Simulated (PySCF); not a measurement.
# CuNH3Cl (SMILES [NH3]->[Cu][Cl]) at 3 levels

Wanted: a comparison of 3 runs (HF/pc-1, HF/aug-pc-1, HF/pc-2) of CuNH3Cl. The job is set up through a Python script.

The results are computed with PySCF 2.14.0.

## Step 1: The molecule

CuNH3Cl has 6 atoms, charge 0, and is taken as a singlet. SMILES: `[NH3]->[Cu][Cl]`. The shape comes from GFN2-xTB, which is rough for such elements, and wasn't checked as a minimum.

Bond lengths: Cu1–N2 1.911 Å, Cu1–Cl6 2.046 Å, N2–H3 1.016 Å, N2–H4 1.016 Å, N2–H5 1.016 Å. Angles: N2–Cu1–Cl6 179.3°, Cu1–N2–H3 109.6°, Cu1–N2–H4 109.1°, Cu1–N2–H5 109.5°, H3–N2–H4 109.5°, H3–N2–H5 109.6°, H4–N2–H5 109.6°.

## Step 2: The energy at HF/pc-1 (run 1)

Input file calc.py:

```python
# Cu(NH3)Cl
from pyscf import gto, scf

mol = gto.M(
    atom='''
Cu    -0.024982     0.014286    -2.082100
N      0.002967    -0.002305     1.529658
H     -0.777320     1.622897     2.187963
H      1.817633    -0.136438     2.142496
H     -1.005126    -1.505299     2.171012
Cl    -0.013190     0.006841    -5.949028
''',
    max_memory=1860,
    unit='bohr',
    spin=0,
    charge=0,
    verbose=3,
    basis='pc-1',
)

myscf = scf.RHF(mol)
myscf.conv_tol = 1e-10
myscf.kernel()
if not myscf.converged:
    myscf = myscf.newton().run(myscf.mo_coeff, myscf.mo_occ)

e_tot = myscf.e_tot
print('E = %.10f Eh' % e_tot)
```

The run is started by

```sh
OMP_NUM_THREADS=1 python calc.py
```

What it wrote:

```text
converged SCF energy = -2154.57981803909
E = -2154.5798180391 Eh
```

It took 1.8 s on 1 thread of Intel Xeon Platinum 8375C at 2.90GHz (Ice Lake), shared host; peak memory 0.14 GiB.

## Step 3: The energy at HF/aug-pc-1 (run 2)

calc.py: that of step 2 with these lines changed.

```diff
@@ -1,5 +1,4 @@
-# Cu(NH3)Cl
 from pyscf import gto, scf
 
-mol = gto.M(
+system = gto.M(
     atom='''
@@ -12,11 +11,9 @@
 ''',
+    basis='aug-pc-1',
     max_memory=1860,
+    verbose=4,
     unit='bohr',
-    spin=0,
-    charge=0,
-    verbose=3,
-    basis='pc-1',
 )
 
-myscf = scf.RHF(mol)
+myscf = scf.RHF(system)
 myscf.conv_tol = 1e-10
@@ -26,3 +23,3 @@
 
-e_tot = myscf.e_tot
-print('E = %.10f Eh' % e_tot)
+e_final = myscf.e_tot
+print('E = %.10f Eh' % e_final)
```

The run is started by

```sh
OMP_NUM_THREADS=1 python calc.py
```

What it wrote:

```text
PySCF version 2.14.0

[... 64 lines left out ...]
converged SCF energy = -2154.59371497462
E = -2154.5937149746 Eh
```

It took 5.4 s on 1 thread of Intel Xeon Platinum 8375C at 2.90GHz (Ice Lake), shared host; peak memory 0.35 GiB.

## Step 4: The energy at HF/pc-2 (run 3)

Input file calc.py:

```python
# Cu(NH3)Cl
from pyscf import gto

molecule = gto.M(
    atom='''
Cu    -0.024982     0.014286    -2.082100
N      0.002967    -0.002305     1.529658
H     -0.777320     1.622897     2.187963
H      1.817633    -0.136438     2.142496
H     -1.005126    -1.505299     2.171012
Cl    -0.013190     0.006841    -5.949028
''',
    unit='bohr',
    verbose=3,
    max_memory=1860,
    spin=0,
    basis='pc-2',
)

mf = molecule.RHF()
mf.conv_tol = 1e-10
mf.kernel()
if not mf.converged:
    mf = mf.newton().run(mf.mo_coeff, mf.mo_occ)

etot = mf.e_tot
print('E = %.10f Eh' % etot)
```

The run is started by

```sh
OMP_NUM_THREADS=1 python calc.py
```

What it wrote:

```text
converged SCF energy = -2154.76492936335
E = -2154.7649293634 Eh
```

Run time: 12 s. Hardware: 1 thread of Intel Xeon Platinum 8375C at 2.90GHz (Ice Lake), shared host; peak memory 0.83 GiB.

## Step 5: The series

```tsv
run	level	energy (Eh)	dipole moment (D)	HOMO energy (eV)	LUMO energy (eV)	wall time
1	HF/pc-1	-2154.579818	9.66	-9.77	2.55	1.8 s
2	HF/aug-pc-1	-2154.593715	9.37	-9.96	0.13	5.4 s
3	HF/pc-2	-2154.764929	9.55	-9.87	1.56	12 s
```

## Step 6: Outcome

| quantity | value |
| --- | --- |
| run 3: total energy | -2154.76493 Eh |
| run 3: dipole moment | 9.55 D |
| run 3: HOMO energy | -9.87 eV |
| run 3: LUMO energy | 1.56 eV |
| run 3: HOMO–LUMO gap | 11.43 eV |

In words: The dipole moment (its size) runs from 9.37 D (HF/aug-pc-1) to 9.66 D (HF/pc-1). The HOMO–LUMO gap runs from 10.09 eV (HF/aug-pc-1) to 12.32 eV (HF/pc-1). All runs together took 19 s, the longest 12 s.
